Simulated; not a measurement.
# BeCo: one candidate structure

Aim: relax BeCo from this start, rock salt type (Fm-3m, No. 225), and see where it ends.


Program: an electronic-structure code. Level of theory: DFT PBE, scalar-relativistic, plane waves, PAW. These are calculated values, not measurements.

## 1. Starting point

The structure is cubic, space group Fm-3m (No. 225). The conventional cell has a = 4.149 Å, b = 4.149 Å, c = 4.149 Å, α = 90.00°, β = 90.00°, γ = 90.00°. Be (site symmetry m-3m) is surrounded by 6 Co at 2.07 Å. Co (site symmetry m-3m) is surrounded by 6 Be at 2.07 Å.

As a file:

```cif
data_structure
_symmetry_space_group_name_H-M 'P 1'
_symmetry_Int_Tables_number 1
_cell_length_a 2.9336
_cell_length_b 2.9336
_cell_length_c 2.9336
_cell_angle_alpha 60.000
_cell_angle_beta 60.000
_cell_angle_gamma 60.000
_cell_volume 17.85
loop_
_atom_site_label
_atom_site_type_symbol
_atom_site_fract_x
_atom_site_fract_y
_atom_site_fract_z
_atom_site_occupancy
Be1 Be 0.00000 0.00000 0.00000 1
Co1 Co 0.50000 0.50000 0.50000 1
```

## 2. Quick check of gap, pressure and forces

input.yaml reads:

```yaml
crystal:
  lattice:
    - [0.0, 2.0744016174, 2.0744016174]
    - [2.0744016174, 0.0, 2.0744016174]
    - [2.0744016174, 2.0744016174, 0.0]
  atoms:
    - { symbol: Be, position: [0.0, 0.0, 0.0] }
    - { symbol: Co, position: [0.5, 0.5, 0.5], spin: 3.0 }
basis:
  ecutwfc: 420
kpoints:
  mp_grid: { grid: [8, 8, 8] }
hamiltonian:
  xc: pbe
scf:
  occupations: { method: gaussian, width: 0.1 }
  lower_state_search: "off"
output:
  forces: true
  stress: true
  eigenvalues: true
  populations: true
magnetization:
  spin_polarized: true
```

On the command line:

```console
$ dft run input.yaml --threads 1 --pin off --max-ram 2560MiB --backend cpu --events-out ev --progress --plain --runs-dir out
```

Standard output (excerpt; [...] marks lines left out):

```text
Warning: RAYON_NUM_THREADS=1 ignored (pool sized by the plan → 1); use --threads N
[...]
Pseudopotentials: kind: paw
Pseudopotential: Be, paw, valence charge 2, recommended cutoff 420 eV (normal), Be.paw
Pseudopotential: Co, paw, valence charge 17, recommended cutoff 420 eV (normal), Co.paw
Functional definition: PBE
[...]
Crystal: 2 atoms, lattice volume = 17.853 Å³
Basis set: ecut = 420 eV, 339 PW (Γ), exchange–correlation on 40×40×40 points (8 copies of the dense FFT grid, shifted against one another)
Bands: 15, of which v1, the nominal top of the filled ones, is band 10 counted from 1 (9 counted from 0)
Symmetry: 48 space group operations
Space group: Fm-3m (ITA 225), of the structure as read, at distance tolerance 2.6e-5 Å
Magnetic group: BNS 225.116 (UNI 1618), of the structure as read, at distance tolerance 2.6e-5 Å
k-points: 29 of 512
[...]
Starting moments: Σ|m| = 3 μB on 1 of 2 sites
[...]
SCF iter   1: F=—  HF=-5217.619266 eV  |F-HF|=—  |Δ(HF+E_count)|=         —  Δρ=1.49e-1 (↑1.49e-1 ↓1.05e-1)  dr2=3.53e-1  dr2_m=2.61e0  M=1.473 μB ∫|m|=1.769 μB  β_m=0.30  ethr=1.84e-3  ⟨swp⟩=1.0  Hψ=5554  notcnv=0
[...]
spin-set hold released at iteration 1 (the charge has settled, or the pull on large starting moments outlasts its swing): the magnetisation degrees of freedom join the quasi-Newton model from the next iteration; the mixer history was flushed
[...]
SCF iter  15: F=-5218.239827 eV  HF=-5218.239827 eV  |F-HF|=1.79e-10  |Δ(HF+E_count)|=   1.71e-8  Δρ=2.96e-6 (↑2.96e-6 ↓2.87e-6)  dr2=1.49e-12  dr2_m=1.39e-9  M=0.422 μB ∫|m|=0.519 μB  ethr=6.39e-11  ⟨swp⟩=2.0  Hψ=2444  notcnv=0
[...]
SCF converged after 15 iterations
Magnetization: 0.4222 μB (9.7111 up, 9.2889 down)
Absolute magnetization: 0.5194 μB (∫|ρ↑−ρ↓|, with the PAW one-centre terms)
Spin contamination: 0.0043 ħ² per cell (⟨S²⟩ above its minimum at these occupations)
Per-site moments (μB) at R_I (Å): [(-0.0216951520937197, 0.8556906671775), (0.45410475763447533, 0.8556906671775)]
Free energy (F): -5218.239827 eV
[...]
E sigma→0 (E₀):  -5218.235581 eV
Entropy (-TS):   -0.008493 eV (-4.246 meV/atom)
Fermi energy:    14.535951 eV
[...]
--- Forces (eV/Å), atoms counted from 1 ---
  atom   1  Be    -0.00000000     0.00000000    -0.00000000
  atom   2  Co     0.00000000     0.00000000    -0.00000000
[...]
--- Stress (GPa, compression-positive) ---
       12.814680      -0.000000      -0.000000
       -0.000000      12.814680      -0.000000
        0.000000      -0.000000      12.814680
  P = ⅓ Tr σ = 12.8147 GPa (128.147 kbar)
--- Band table (eV; the first three rows and the last of 58) ---
  k-point 0 ↑: bands = ["-80.2917", "-43.5878", "-43.5878", "-43.5878", "4.8641", "12.6328", "12.6328", "12.6328", "13.2071", "13.2071", "23.2197", "23.2197", "23.2197", "30.7754", "33.0209"]
[...]
--- Löwdin populations: 2 sites ---
  site symbol       q [e]    m [muB]
     0     Be      0.9931    -0.0014
     1     Co     17.2776     0.4588
  spilling = 0.038384 (of n_electrons = 19.000000)
```

It took 1.3 s on 1 thread of Intel Xeon 6975P-C (Granite Rapids), shared host; peak memory 0.31 GiB.

By site:

```
atom  moment in the atom's sphere (μB)  Löwdin electrons
 Be1                             -0.02              0.99
 Co2                              0.45             17.28
```

The Löwdin counts miss 0.73 of the 19 electrons, which the atomic orbitals do not span, so they are no charges.

Read-out: pressure 12.8 GPa, largest force 0.00 eV/Å, gap on this mesh none (metal). Stress or forces are large, so a loose relaxation on a coarse mesh comes first.

## 3. Rough relaxation on the coarse mesh

Changes to input.yaml since step 2:

```diff
@@ -7,3 +7,3 @@
     - { symbol: Be, position: [0.0, 0.0, 0.0] }
-    - { symbol: Co, position: [0.5, 0.5, 0.5], spin: 3.0 }
+    - { symbol: Co, position: [0.5, 0.5, 0.5], spin: 0.5 }
 basis:
@@ -24 +24,6 @@
   spin_polarized: true
+relax:
+  adjacent_minimum: "off"
+  f_tol: 0.04
+  max_steps: 70
+  cell: { stress_tol: 0.4 }
```

On the command line:

```console
$ dft run input.yaml --threads 1 --pin off --max-ram 2560MiB --backend cpu --events-out ev --progress --plain --runs-dir out
```

Standard output:

```text
Warning: RAYON_NUM_THREADS=1 ignored (pool sized by the plan → 1); use --threads N
Engine: dft, x86_64-unknown-linux-gnu
[... 4 set-up lines as earlier in the session ...]
  parameter kappa = 0.804
  parameter beta = 0.06672455060314922
  exchange = pbe_x(kappa = kappa, mu = beta*pi^2/3)
  correlation = pbe_c(beta = beta)
Crystal: 2 atoms, lattice volume = 17.853 Å³
Basis set: ecut = 420 eV, 339 PW (Γ), exchange–correlation on 40×40×40 points (8 copies of the dense FFT grid, shifted against one another)
Bands: 14, of which v1, the nominal top of the filled ones, is band 10 counted from 1 (9 counted from 0)
[... 2 set-up lines as earlier in the session ...]
Magnetic group: BNS 225.116 (UNI 1618), of the structure as read, at distance tolerance 2.6e-5 Å
k-points: 29 of 512
Non-local potential: Be, projectors of the file, l = 0: 2, l = 1: 2, l = 2: 1
Non-local potential: Co, projectors of the file, l = 0: 3, l = 1: 2, l = 2: 3, l = 3: 1
PAW form: soft (Blöchl's): semilocal exchange-correlation on the pseudo side does not see the compensation charge
PAW one-centre angular grid: Be, 110 points (default); XC on 64 Gauss nodes
PAW one-centre angular grid: Co, 590 points (default); XC on 64 Gauss nodes
Initial density: superposition of atomic densities (chi_scale 0.1, normalization cell)
Starting moments: Σ|m| = 0.5 μB on 1 of 2 sites
Initial wavefunctions: pseudopotential atomic-orbital guess
Functional: x = pbe(κ = 0.804, μ = 0.2195149727645171), c = pbe(β = 0.06672455060314922)
iter 1 solved again at ethr=1.86e-4 eV; its pass at ethr=3.10e-3 eV (dr2=3.53e-2 eV) is discarded
SCF iter   1: F=—  HF=-5218.279125 eV  |F-HF|=—  |Δ(HF+E_count)|=         —  Δρ=1.52e-2 (↑8.50e-3 ↓1.52e-2)  dr2=3.53e-2  dr2_m=5.71e-3  M=0.413 μB ∫|m|=0.462 μB  β_m=0.30  ethr=1.86e-4  ⟨swp⟩=1.0  Hψ=5273  notcnv=0
preconditioner: auto → none  [metal: Δε(μ)=0.064 eV  Ē_g=9.589 eV  σ=0.100 eV  W_gap=0.32  n_scr=8 (ndim 8)  ℏωp=29.1 eV  f_vac=0.000  D(μ)=1.55/eV (n_scr^D=14)  sad-step TF]
SCF iter   2: F=—  HF=-5218.252090 eV  |F-HF|=—  |Δ(HF+E_count)|=   2.70e-2  Δρ=1.13e-2 (↑6.73e-3 ↓1.13e-2)  dr2=2.18e-2  dr2_m=3.27e-3  M=0.414 μB ∫|m|=0.470 μB  β_m=1.00  ethr=1.86e-4  ⟨swp⟩=2.9  Hψ=1275  notcnv=0
SCF iter   3: F=—  HF=-5218.239798 eV  |F-HF|=—  |Δ(HF+E_count)|=   1.23e-2  Δρ=4.03e-3 (↑1.37e-3 ↓4.03e-3)  dr2=2.26e-3  dr2_m=5.92e-4  M=0.415 μB ∫|m|=0.496 μB  β_m=1.00  ethr=1.15e-4  ⟨swp⟩=2.0  Hψ=1615  notcnv=0
SCF iter   4: F=—  HF=-5218.240809 eV  |F-HF|=—  |Δ(HF+E_count)|=   1.01e-3  Δρ=3.41e-3 (↑3.41e-3 ↓2.32e-3)  dr2=3.22e-3  dr2_m=5.26e-5  M=0.415 μB ∫|m|=0.503 μB  β_m=1.00  ethr=1.19e-5  ⟨swp⟩=2.1  Hψ=1331  notcnv=0
SCF iter   5: F=—  HF=-5218.240063 eV  |F-HF|=—  |Δ(HF+E_count)|=   7.46e-4  Δρ=2.58e-3 (↑2.58e-3 ↓1.85e-3)  dr2=1.75e-3  dr2_m=2.39e-5  M=0.416 μB ∫|m|=0.507 μB  β_m=0.30  ethr=1.19e-5  ⟨swp⟩=1.0  Hψ=812  notcnv=0
Mixer restart at iter 5: flushing history
spin-set hold released at iteration 5 (site moments contracting): the magnetisation degrees of freedom join the quasi-Newton model from the next iteration; the mixer history was flushed
SCF iter   6: F=—  HF=-5218.239832 eV  |F-HF|=—  |Δ(HF+E_count)|=   2.31e-4  Δρ=1.37e-3 (↑6.80e-4 ↓1.37e-3)  dr2=4.38e-4  dr2_m=4.17e-5  M=0.418 μB ∫|m|=0.509 μB  β_m=0.37  ethr=9.22e-6  ⟨swp⟩=2.2  Hψ=1166  notcnv=0
SCF iter   7: F=—  HF=-5218.239847 eV  |F-HF|=—  |Δ(HF+E_count)|=   1.54e-5  Δρ=2.19e-3 (↑2.19e-3 ↓1.40e-3)  dr2=1.25e-3  dr2_m=2.82e-5  M=0.418 μB ∫|m|=0.510 μB  β_m=0.40  ethr=2.31e-6  ⟨swp⟩=2.2  Hψ=1353  notcnv=0
SCF iter   8: F=—  HF=-5218.239820 eV  |F-HF|=—  |Δ(HF+E_count)|=   2.76e-5  Δρ=1.03e-3 (↑1.66e-4 ↓1.03e-3)  dr2=1.56e-4  dr2_m=3.98e-5  M=0.421 μB ∫|m|=0.515 μB  β_m=0.70  ethr=2.31e-6  ⟨swp⟩=2.0  Hψ=1387  notcnv=0
SCF iter   9: F=—  HF=-5218.239830 eV  |F-HF|=—  |Δ(HF+E_count)|=   1.06e-5  Δρ=1.82e-4 (↑1.82e-4 ↓9.35e-5)  dr2=8.75e-7  dr2_m=3.07e-6  M=0.422 μB ∫|m|=0.518 μB  β_m=0.82  ethr=8.19e-7  ⟨swp⟩=1.5  Hψ=997  notcnv=0
SCF iter  10: F=—  HF=-5218.239827 eV  |F-HF|=—  |Δ(HF+E_count)|=   3.33e-6  Δρ=9.47e-5 (↑9.47e-5 ↓1.34e-5)  dr2=7.31e-7  dr2_m=4.65e-7  M=0.422 μB ∫|m|=0.519 μB  β_m=0.91  ethr=4.61e-9  ⟨swp⟩=2.2  Hψ=1257  notcnv=0
SCF iter  11: F=-5218.239827 eV  HF=-5218.239827 eV  |F-HF|=2.67e-10  |Δ(HF+E_count)|=   3.54e-8  Δρ=3.98e-6 (↑2.28e-6 ↓3.98e-6)  dr2=7.62e-10  dr2_m=1.30e-9  M=0.422 μB ∫|m|=0.519 μB  ethr=5.26e-10  ⟨swp⟩=2.9  Hψ=2673  notcnv=0
SCF 1 converged in 11 iterations: F = -5218.239827 eV  dr2 = 7.62e-10
relax step   1: F+E_penalty+E_count = -5218.23982708 eV  Δ(F+E_penalty+E_count) = +0.000e0 eV  max|allowed force component| = 9.286e-29 eV/Å  Δτ_max = 0.0000 Å  P = +12.815 GPa  Ω = 17.853 Å³  (11 SCF iters, dr2 threshold 1.00e-7 eV, accepted)
[... 15 lines left out ...]
relax step   2: F+E_penalty+E_count = -5218.27206619 eV  Δ(F+E_penalty+E_count) = -3.224e-2 eV  max|allowed force component| = 5.662e-29 eV/Å  Δτ_max = 0.0000 Å  P = +7.261 GPa  Ω = 18.376 Å³  energy of the carried Pulay correction = -3.132e-4 eV  (8 SCF iters, dr2 threshold 2.00e-7 eV, accepted)
[... 29 lines left out ...]
relax step   3: F+E_penalty+E_count = -5218.29227565 eV  Δ(F+E_penalty+E_count) = -2.021e-2 eV  max|allowed force component| = 3.358e-29 eV/Å  Δτ_max = 0.0000 Å  P = +1.884 GPa  Ω = 19.108 Å³  energy of the carried Pulay correction = -7.366e-4 eV  (23 SCF iters, dr2 threshold 2.00e-7 eV, accepted)
[... 11 lines left out ...]
relax step   4: F+E_penalty+E_count = -5218.29344397 eV  Δ(F+E_penalty+E_count) = -1.168e-3 eV  max|allowed force component| = 3.814e-29 eV/Å  Δτ_max = 0.0000 Å  P = -0.300 GPa  Ω = 19.378 Å³  energy of the carried Pulay correction = -8.888e-4 eV  (7 SCF iters, dr2 threshold 2.00e-7 eV, accepted)
[... 11 lines left out ...]
relax step   5: F+E_penalty+E_count = -5218.29498377 eV  Δ(F+E_penalty+E_count) = -1.540e-3 eV  max|allowed force component| = 2.556e-29 eV/Å  Δτ_max = 0.0000 Å  P = -0.107 GPa  Ω = 19.378 Å³  stress off target by 1.07e-1 GPa  SCF on the basis re-selected at this cell (its energy is not comparable with the rows above)  (6 SCF iters)
basis re-selected at this cell: Δ(F+E_penalty+E_count) = -1.540e-3 eV, ΔP = +0.194 GPa vs the last step (what re-selecting the basis moved, of the pressure what is left beyond the Pulay correction that the steps carried, after the strain that the cell walked since its last selection, with what the two solves' SCF thresholds leave and, on support functions, any second-order correction that the steps lacked; it is no measure of the basis error at this ecutwfc). The dense FFT grid was sized anew with the basis: this SCF ran on 24×24×24 points, the steps before it on 20×20×20, so part of this shift can come from that change (see relax.cell in the input reference). This SCF's stress stands 1.07e-1 GPa from its target on what of the cell is left free (relax.cell.stress_tol is 4.00e-1 GPa) and its largest allowed force component is 2.56e-29 eV/Å (relax.f_tol is 4.00e-2 eV/Å): within both
SCF converged after 6 iterations
Magnetization: 0.7342 μB (9.8671 up, 9.1329 down)
Absolute magnetization: 0.8775 μB (∫|ρ↑−ρ↓|, with the PAW one-centre terms)
Spin contamination: 0.0123 ħ² per cell (⟨S²⟩ above its minimum at these occupations)
Per-site moments (μB) at R_I (Å): [(-0.032032575282077286, 0.879399452378515), (0.7781571066835832, 0.879399452378515)]
Free energy (F): -5218.294984 eV
Harris-Foulkes:  -5218.294984 eV  (|F-HF|=1.27e-10)
Internal energy: -5218.285197 eV  (E = F + TS)
E sigma→0 (E₀):  -5218.290090 eV
Entropy (-TS):   -0.009787 eV (-4.894 meV/atom)
Fermi energy:    13.198546 eV
--- Per-component energies (eV) ---
  E_band       = -313.830654
  E_kinetic    = 475.960957
  E_local      = -3484.405653  (includes V_loc(G=0)·N_el)
  E_nonlocal   = 464.154055
  E_hartree    = 1476.245353
  E_xc         = -178.132541
  E_vxc        = -225.122312  (∫ρ·V_xc dr)
  E_paw        = -1578.558240  (= ΣΔE_a)
  E_vpaw       = -496.909532  (= ΣTr[D̂ρ^β])
  E_aug_tail   = 0.000027  (compensation charges beyond the density's cutoff)
  E_ewald      = -2393.549156
  E_smearing   = -0.009787  (= −TS)
  E_closure    = 0.000000  (closes the sum)
  Σ components = -5218.294984   (vs F -5218.294984, Δ=0.00e0)
--- Forces (eV/Å), atoms counted from 1 ---
  atom   1  Be    -0.00000000     0.00000000    -0.00000000
  atom   2  Co     0.00000000    -0.00000000     0.00000000
  max |Σ_I F_I| component: 4.99e-29 eV/Å
--- Stress (GPa, compression-positive) ---
       -0.106611       0.000000       0.000000
        0.000000      -0.106611      -0.000000
        0.000000      -0.000000      -0.106611
  P = ⅓ Tr σ = -0.1066 GPa (-1.066 kbar)
--- Band table (eV; the first three rows and the last of 58) ---
  k-point 0 ↑: bands = ["-81.8724", "-45.1629", "-45.1629", "-45.1629", "3.9198", "11.1782", "11.1782", "11.1782", "11.7492", "11.7492", "21.4100", "21.4100", "21.4100", "28.9616"]
  k-point 1 ↑: bands = ["-81.8719", "-45.1687", "-45.1637", "-45.1637", "4.2744", "11.0211", "11.2194", "11.2194", "11.6524", "11.6524", "20.3320", "21.6219", "21.6219", "27.6375"]
  k-point 2 ↑: bands = ["-81.8707", "-45.1828", "-45.1659", "-45.1659", "5.2873", "10.6435", "11.0071", "11.0071", "11.7780", "11.7780", "17.7331", "22.1520", "22.1520", "27.1829"]
  k-point 28 ↓: bands = ["-80.9319", "-44.2765", "-44.2765", "-44.2641", "9.8483", "10.3745", "10.3745", "11.3034", "13.4081", "14.7634", "14.7634", "15.7120", "17.7771", "29.0119"]
--- Relaxed structure (4 steps of the walk, 4 accepted, 1 SCFs on fresh bases) ---
  F+E_penalty+E_count = -5218.29498377 eV   max|allowed force component| = 2.556e-29 eV/Å   (the final SCF, on the basis selected at the relaxed cell)
  cell:  # Å, volume = 19.3783 Å³
    - [-3.948913325494082e-34, 2.1318774603115513, 2.1318774603115513]
    - [2.1318774603115513, -1.9107645123358466e-34, 2.1318774603115513]
    - [2.1318774603115513, 2.1318774603115513, 1.273843008223897e-34]
  atoms:
    - { symbol: Be, position: [6.044444963486692e-36, -5.077333769404395e-36, -6.044444963501645e-36] }
    - { symbol: Co, position: [0.5, 0.5, 0.5] }
--- Löwdin populations: 2 sites ---
  site symbol       q [e]    m [muB]
     0     Be      1.0234     0.0050
     1     Co     17.2309     0.7849
  spilling = 0.039247 (of n_electrons = 19.000000)
```

It took 4.2 s on 1 thread of Intel Xeon 6975P-C (Granite Rapids), shared host; peak memory 0.33 GiB.

Step by step:

| step | energy from step 1 (eV/cell) | largest force component (eV/Å) | pressure (GPa) | volume (Å³) |
| --- | --- | --- | --- | --- |
| 1 | 0.0000 | 0.0000 | 12.81 | 17.85 |
| 2 | -0.0322 | 0.0000 | 7.26 | 18.38 |
| 3 | -0.0524 | 0.0000 | 1.88 | 19.11 |
| 4 | -0.0536 | 0.0000 | -0.30 | 19.38 |
| 5 | -0.0552 | 0.0000 | -0.11 | 19.38 |

Step 1 is the start. Step 5 repeats the geometry before it on a plane-wave basis chosen anew for that cell, so its energy need not be comparable with the rows above.

Lengths and angles in the start's conventional setting:

|  | before | after | change |
| --- | --- | --- | --- |
| a (Å) | 4.149 | 4.264 | +2.8 % |
| b (Å) | 4.149 | 4.264 | +2.8 % |
| c (Å) | 4.149 | 4.264 | +2.8 % |
| volume (Å³/atom) | 8.93 | 9.69 | +8.5 % |
| shortest distance (Å) | 2.074 | 2.132 | +2.8 % |
| space group (0.01 Å) | Fm-3m | Fm-3m | same |

Forces and stress were held to the start's 48 operations: a distortion of lower symmetry was not tested.

By site:

```
atom  moment in the atom's sphere (μB)  Löwdin electrons
 Be1                             -0.03              1.02
 Co2                              0.78             17.23
```

The Löwdin counts miss 0.75 of the 19 electrons, which the atomic orbitals do not span, so they are no charges.

## 4. The relaxation

input.yaml reads:

```yaml
crystal:
  lattice:
    - [0.0, 2.1318774603, 2.1318774603]
    - [2.1318774603, 0.0, 2.1318774603]
    - [2.1318774603, 2.1318774603, 0.0]
  atoms:
    - { symbol: Be, position: [0.0, 0.0, 0.0] }
    - { symbol: Co, position: [0.5, 0.5, 0.5], spin: 0.86 }
basis:
  ecutwfc: 420
kpoints:
  mp_grid: { grid: [22, 22, 22] }
hamiltonian:
  xc: pbe
scf:
  occupations: { method: gaussian, width: 0.1 }
output:
  forces: true
  stress: true
  eigenvalues: true
  populations: true
magnetization:
  spin_polarized: true
relax:
  adjacent_minimum: "off"
  f_tol: 0.01
  max_steps: 80
  cell: { stress_tol: 0.05 }
```

On the command line:

```console
$ dft run input.yaml --threads 1 --pin off --max-ram 2560MiB --backend cpu --events-out ev --progress --plain --runs-dir out
```

Standard output (excerpt; [...] marks lines left out):

```text
Warning: RAYON_NUM_THREADS=1 ignored (pool sized by the plan → 1); use --threads N
[...]
[... 4 set-up lines as earlier in the session ...]
[...]
Crystal: 2 atoms, lattice volume = 19.378 Å³
Basis set: ecut = 420 eV, 339 PW (Γ), exchange–correlation on 48×48×48 points (8 copies of the dense FFT grid, shifted against one another)
Bands: 14, of which v1, the nominal top of the filled ones, is band 10 counted from 1 (9 counted from 0)
[... 1 set-up line as earlier in the session ...]
Space group: Fm-3m (ITA 225), of the structure as read, at distance tolerance 2.7e-5 Å
Magnetic group: BNS 225.116 (UNI 1618), of the structure as read, at distance tolerance 2.7e-5 Å
k-points: 328 of 10648
[...]
Starting moments: Σ|m| = 0.86 μB on 1 of 2 sites
[...]
  P = ⅓ Tr σ = 0.0018 GPa (0.018 kbar)
--- Band table (eV; the first three rows and the last of 656) ---
  k-point 0 ↑: bands = ["-81.8349", "-45.1261", "-45.1261", "-45.1261", "3.9344", "11.2108", "11.2108", "11.2108", "11.7808", "11.7808", "21.4349", "21.4349", "21.4349", "28.9838"]
[...]
--- Relaxed structure (3 steps of the walk, 3 accepted, 1 SCFs on fresh bases) ---
  F+E_penalty+E_count = -5218.29316195 eV   max|allowed force component| = 2.965e-29 eV/Å   (the final SCF, on the basis selected at the relaxed cell)
  cell:  # Å, volume = 19.3583 Å³
    - [2.292917414803016e-34, 2.1311418873948655, 2.1311418873948655]
    - [2.1311418873948655, 1.1623817450043062e-34, 2.1311418873948655]
    - [2.1311418873948655, 2.1311418873948655, 5.891523913035526e-35]
  atoms:
    - { symbol: Be, position: [-1.029259965775939e-37, 8.822228278275104e-38, 8.822228272797544e-38] }
    - { symbol: Co, position: [0.5, 0.5, 0.5] }
--- Löwdin populations: 2 sites ---
  site symbol       q [e]    m [muB]
     0     Be      1.0206    -0.0006
     1     Co     17.2317     0.7665
  spilling = 0.039352 (of n_electrons = 19.000000)
```

Run time: 33 s. Hardware: 1 thread of Intel Xeon 6975P-C (Granite Rapids), shared host; peak memory 0.51 GiB.

Step by step:

| step | energy from step 1 (eV/cell) | largest force component (eV/Å) | pressure (GPa) | volume (Å³) |
| --- | --- | --- | --- | --- |
| 1 | 0.0000 | 0.0000 | -0.15 | 19.38 |
| 2 | 0.0000 | 0.0000 | -0.08 | 19.37 |
| 3 | 0.0000 | 0.0000 | 0.00 | 19.36 |
| 4 | 0.0000 | 0.0000 | 0.00 | 19.36 |

Step 1 is the start. Step 4 repeats the geometry before it on a plane-wave basis chosen anew for that cell, so its energy need not be comparable with the rows above.

Lengths and angles in the start's conventional setting:

|  | before | after | change |
| --- | --- | --- | --- |
| a (Å) | 4.264 | 4.262 | 0.0 % |
| b (Å) | 4.264 | 4.262 | 0.0 % |
| c (Å) | 4.264 | 4.262 | 0.0 % |
| volume (Å³/atom) | 9.69 | 9.68 | -0.1 % |
| shortest distance (Å) | 2.132 | 2.131 | 0.0 % |
| space group (0.01 Å) | Fm-3m | Fm-3m | same |

Forces and stress were held to the start's 48 operations: a distortion of lower symmetry was not tested.

Site by site:

```
atom  moment in the atom's sphere (μB)  Löwdin electrons
 Be1                             -0.03              1.02
 Co2                              0.76             17.23
```

The Löwdin counts miss 0.75 of the 19 electrons, which the atomic orbitals do not span, so they are no charges.

## 5. Results

Formation energies count from the elements, computed with the same settings in runs not shown here.

```
                          quantity                                                                      value
               cell (conventional)  a = 4.262 Å, b = 4.262 Å, c = 4.262 Å, α = 90.00°, β = 90.00°, γ = 90.00°
                       space group                                                            Fm-3m (No. 225)
                            volume                                                               9.68 Å³/atom
                   gap on the mesh                                                               none (metal)
formation energy from the elements                                                             +0.315 eV/atom
                    largest moment                                                                    0.76 μB
```

**Reading.** The space group stayed Fm-3m, and from the first guess the volume went from 8.93 to 9.68 Å³/atom. The formation energy of +0.32 eV/atom is positive, so the elements lie lower than this structure; another structure of the compound can lie lower.
